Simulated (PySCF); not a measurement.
# One shape, several levels: quartet C3HF4

Wanted: a comparison of 6 runs (U-r2SCAN/def2-SVP, U-revPBE/def2-SVP, UB3LYP/def2-SVP, UPBE/def2-SVP, USVWN5/def2-SVP, UTPSS/def2-SVP) of quartet C3HF4. The job is set up through a Python script.

The results are computed with PySCF 2.14.0.

1 further run of the same task is left out (set aside as unsound or not needed).

**1. Starting point**

C3HF4 has 8 atoms, charge 0, and is taken as a quartet. As SMILES of the parent species, `F/[C]=C(\F)C(F)F`. The coordinates come from a PBE0-D4/def2-TZVP relaxation. This is one conformer, not always the lowest. That shape belongs to the parent species and isn't relaxed for this state.

Bond lengths: F1–C2 1.290 Å, C2–C3 1.314 Å, C3–F4 1.340 Å, C3–C5 1.492 Å, C5–F6 1.356 Å, C5–F7 1.347 Å, C5–H8 1.096 Å. Angles: F1–C2–C3 130.9°, C2–C3–F4 122.4°, C2–C3–C5 124.1°, F4–C3–C5 113.5°, C3–C5–F6 109.9°, C3–C5–F7 110.0°, F6–C5–F7 108.2°, C3–C5–H8 111.9°, F6–C5–H8 107.5°, F7–C5–H8 109.2°.

**2. A single-point energy at U-r2SCAN/def2-SVP (run 1)**

Input file run.py:

```python
from pyscf import gto, dft

mol = gto.Mole()
mol.atom = [
    ('F', (2.201500, -1.378500, 0.916200)),
    ('C', (1.400300, -0.444800, 0.528700)),
    ('C', (0.167200, -0.501600, 0.077100)),
    ('F', (-0.496400, -1.658700, -0.054400)),
    ('C', (-0.623300, 0.690300, -0.348600)),
    ('F', (-1.688700, 0.856000, 0.472900)),
    ('F', (0.139200, 1.798400, -0.278500)),
    ('H', (-1.007500, 0.581700, -1.369200)),
]
mol.basis = 'def2-svp'
mol.charge = 0
mol.verbose = 4
mol.max_memory = 1860
mol.spin = 3
mol.build()

calc0 = dft.UKS(mol, xc='r2scan')
calc0.conv_tol = 1e-10
calc0.grids.level = 5
calc0.kernel()
if not calc0.converged:
    calc0 = calc0.newton().run(calc0.mo_coeff, calc0.mo_occ)

energy = calc0.e_tot
print('E(%s) = %.9f' % ('R2SCAN', energy))
```

Started as:

```
OMP_NUM_THREADS=1 python run.py
```

The program printed:

```text
PySCF version 2.14.0

[... 60 lines left out ...]
[... the frontier-level lines of each cycle are left out ...]
[... 17 lines left out ...]
[... 17 lines left out ...]
[... 17 lines left out ...]
[... 17 lines left out ...]
[... 1 line left out ...]
cycle= 13 E= -513.375369932672  delta_E= -5.29e-10  |g|= 6.9e-06  |ddm|= 3.6e-05


cycle= 14 E= -513.375369932687  delta_E= -1.52e-11  |g|= 4.41e-06  |ddm|= 1.19e-05


Extra cycle  E= -513.375369932675  delta_E= 1.16e-11  |g|= 7.49e-06  |ddm|= 1.05e-05
converged SCF energy = -513.375369932675  <S^2> = 3.760584  2S+1 = 4.0052885
E(R2SCAN) = -513.375369933
```

Wall time 79 s (1 thread of Intel Xeon Platinum 8488C (Sapphire Rapids), shared host); peak memory 0.61 GiB.

**3. A single-point energy at U-revPBE/def2-SVP (run 2)**

Input file calc.py:

```python
from pyscf import gto, dft

molecule = gto.M(
    atom=[
    ('F', (2.201500, -1.378500, 0.916200)),
    ('C', (1.400300, -0.444800, 0.528700)),
    ('C', (0.167200, -0.501600, 0.077100)),
    ('F', (-0.496400, -1.658700, -0.054400)),
    ('C', (-0.623300, 0.690300, -0.348600)),
    ('F', (-1.688700, 0.856000, 0.472900)),
    ('F', (0.139200, 1.798400, -0.278500)),
    ('H', (-1.007500, 0.581700, -1.369200)),
],
    verbose=3,
    basis='def2-svp',
    max_memory=1860,
    spin=3,
)

myscf = dft.UKS(molecule)
myscf.xc = 'revpbe'
myscf.grids.level = 5
myscf.conv_tol = 1e-10
myscf.kernel()
if not myscf.converged:
    myscf = myscf.newton().run(myscf.mo_coeff, myscf.mo_occ)

energy = myscf.e_tot
print('E = %.10f Eh' % energy)
```

Started as:

```
OMP_NUM_THREADS=1 python calc.py
```

The program printed:

```text
WARN: HOMO -0.0386366124319886 >= LUMO -0.264720004102663

WARN: HOMO -0.106239308277869 >= LUMO -0.211795199524098

WARN: HOMO -0.0483095899860744 >= LUMO -0.176904948450458

WARN: HOMO -0.0701588785198108 >= LUMO -0.199993873979104

WARN: HOMO -0.0773106866380182 >= LUMO -0.200751956263685

WARN: HOMO -0.0735862132161809 >= LUMO -0.194787067909678

WARN: HOMO -0.0741965263105917 >= LUMO -0.194962242298576

WARN: HOMO -0.074416697635538 >= LUMO -0.19491178002753

WARN: HOMO -0.0743418010159305 >= LUMO -0.194750045608076

WARN: HOMO -0.074320410343522 >= LUMO -0.194713378237235

WARN: HOMO -0.0743406012135241 >= LUMO -0.194731843315421

WARN: HOMO -0.0743400215368539 >= LUMO -0.194732125959906

WARN: HOMO -0.0743377443454731 >= LUMO -0.194729429655006

WARN: HOMO -0.0743395309423209 >= LUMO -0.194731059307296

converged SCF energy = -513.438483283032  <S^2> = 3.7556875  2S+1 = 4.0028427
E = -513.4384832830 Eh
```

Run time: 42 s. Hardware: 1 thread of Intel Xeon Platinum 8488C (Sapphire Rapids), shared host; peak memory 0.57 GiB.

Runs 3 to 4 aren't shown in full; the table further down has their settings and results.

**4. A single-point energy at USVWN5/def2-SVP (run 5)**

Input file job.py:

```python
from pyscf import gto, dft

system = gto.Mole()
system.atom = '''
F        2.201500      -1.378500       0.916200
C        1.400300      -0.444800       0.528700
C        0.167200      -0.501600       0.077100
F       -0.496400      -1.658700      -0.054400
C       -0.623300       0.690300      -0.348600
F       -1.688700       0.856000       0.472900
F        0.139200       1.798400      -0.278500
H       -1.007500       0.581700      -1.369200
'''
system.basis = 'def2-svp'
system.verbose = 3
system.max_memory = 1860
system.spin = 3
system.build()

myscf = dft.UKS(system)
myscf.xc = 'svwn'
myscf.grids.level = 5
myscf.conv_tol = 1e-10
myscf.kernel()
if not myscf.converged:
    myscf = myscf.newton().run(myscf.mo_coeff, myscf.mo_occ)

etot = myscf.e_tot
print('E = %.10f Eh' % etot)
```

Started as:

```
OMP_NUM_THREADS=1 python job.py
```

The program printed:

```text
WARN: HOMO -0.048139147075787 >= LUMO -0.272264205244645

WARN: HOMO -0.109212065697156 >= LUMO -0.22844748109125

WARN: HOMO -0.0504298000201286 >= LUMO -0.192798242149544

WARN: HOMO -0.0693667745783544 >= LUMO -0.219293547721207

WARN: HOMO -0.0817941383648293 >= LUMO -0.226515232364839

WARN: HOMO -0.0766857097391171 >= LUMO -0.220202970350879

WARN: HOMO -0.0775192072513118 >= LUMO -0.220576986929719

WARN: HOMO -0.0777421589635723 >= LUMO -0.220707592322763

WARN: HOMO -0.0777561735530821 >= LUMO -0.22058105859325

WARN: HOMO -0.0776950889394405 >= LUMO -0.220507992328403

WARN: HOMO -0.0777186421022527 >= LUMO -0.220528492092727

WARN: HOMO -0.0777202371514005 >= LUMO -0.220531084072377

WARN: HOMO -0.0777171553601086 >= LUMO -0.220527534048506

WARN: HOMO -0.077717175070128 >= LUMO -0.220527270949911

WARN: HOMO -0.0777179094322942 >= LUMO -0.220527854190224

converged SCF energy = -510.040791563653  <S^2> = 3.7535582  2S+1 = 4.0017787
E = -510.0407915637 Eh
```

It took 25 s on 1 thread of Intel Xeon Platinum 8488C (Sapphire Rapids), shared host; peak memory 0.36 GiB.

**5. A single-point energy at UTPSS/def2-SVP (run 6)**

Input file input.py:

```python
from pyscf import gto, dft

system = gto.Mole()
system.atom = '''
F      2.201500    -1.378500     0.916200
C      1.400300    -0.444800     0.528700
C      0.167200    -0.501600     0.077100
F     -0.496400    -1.658700    -0.054400
C     -0.623300     0.690300    -0.348600
F     -1.688700     0.856000     0.472900
F      0.139200     1.798400    -0.278500
H     -1.007500     0.581700    -1.369200
'''
system.spin = 3
system.verbose = 4
system.max_memory = 1860
system.basis = 'def2-svp'
system.build()

mf = dft.UKS(system)
mf.xc = 'tpss'
mf.grids.level = 5
mf.conv_tol = 1e-10
mf.kernel()
if not mf.converged:
    mf = mf.newton().run(mf.mo_coeff, mf.mo_occ)

etot = mf.e_tot
print('E(%s) = %.9f' % ('TPSS', etot))
```

Started as:

```
OMP_NUM_THREADS=1 python input.py
```

The program printed:

```text
PySCF version 2.14.0

[... 58 lines left out ...]
[... the frontier-level lines of each cycle are left out ...]
[... 17 lines left out ...]
[... 17 lines left out ...]
[... 17 lines left out ...]
[... 17 lines left out ...]
[... 1 line left out ...]
cycle= 13 E= -513.650504473654  delta_E= -4.21e-10  |g|= 1.07e-05  |ddm|= 3.75e-05


cycle= 14 E= -513.650504473699  delta_E= -4.48e-11  |g|= 5.37e-06  |ddm|= 1.75e-05


Extra cycle  E= -513.650504473681  delta_E= 1.8e-11  |g|= 9.53e-06  |ddm|= 1.43e-05
converged SCF energy = -513.650504473681  <S^2> = 3.7576838  2S+1 = 4.00384
E(TPSS) = -513.650504474
```

Run time: 97 s. Hardware: 1 thread of Intel Xeon Platinum 8488C (Sapphire Rapids), shared host; peak memory 0.59 GiB.

**6. The series**

```
run              level  energy (Eh)  dipole moment (D)  HOMO energy (eV)   ⟨S²⟩  wall time
  1  U-r2SCAN/def2-SVP  -513.375370               1.28             -2.62  3.761       79 s
  2  U-revPBE/def2-SVP  -513.438483               1.30             -2.02  3.756       42 s
  3    UB3LYP/def2-SVP  -513.593404               1.33             -3.30  3.756       41 s
  4      UPBE/def2-SVP  -513.089466               1.33             -2.07  3.755       41 s
  5    USVWN5/def2-SVP  -510.040792               1.42             -2.11  3.754       25 s
  6     UTPSS/def2-SVP  -513.650504               1.31             -2.25  3.758       97 s
```

**7. What came out**

| quantity | value |
| --- | --- |
| run 6: total energy | -513.65050 Eh |
| run 6: dipole moment | 1.31 D |
| run 6: HOMO energy (highest over α and β) | -2.25 eV |
| run 6: ⟨S²⟩ | 3.758 |

The dipole moment (its size) runs from 1.28 D (U-r2SCAN/def2-SVP) to 1.42 D (USVWN5/def2-SVP). Totals of different functionals can't be ranked against each other. All runs together took 5.4 min, the longest 97 s.
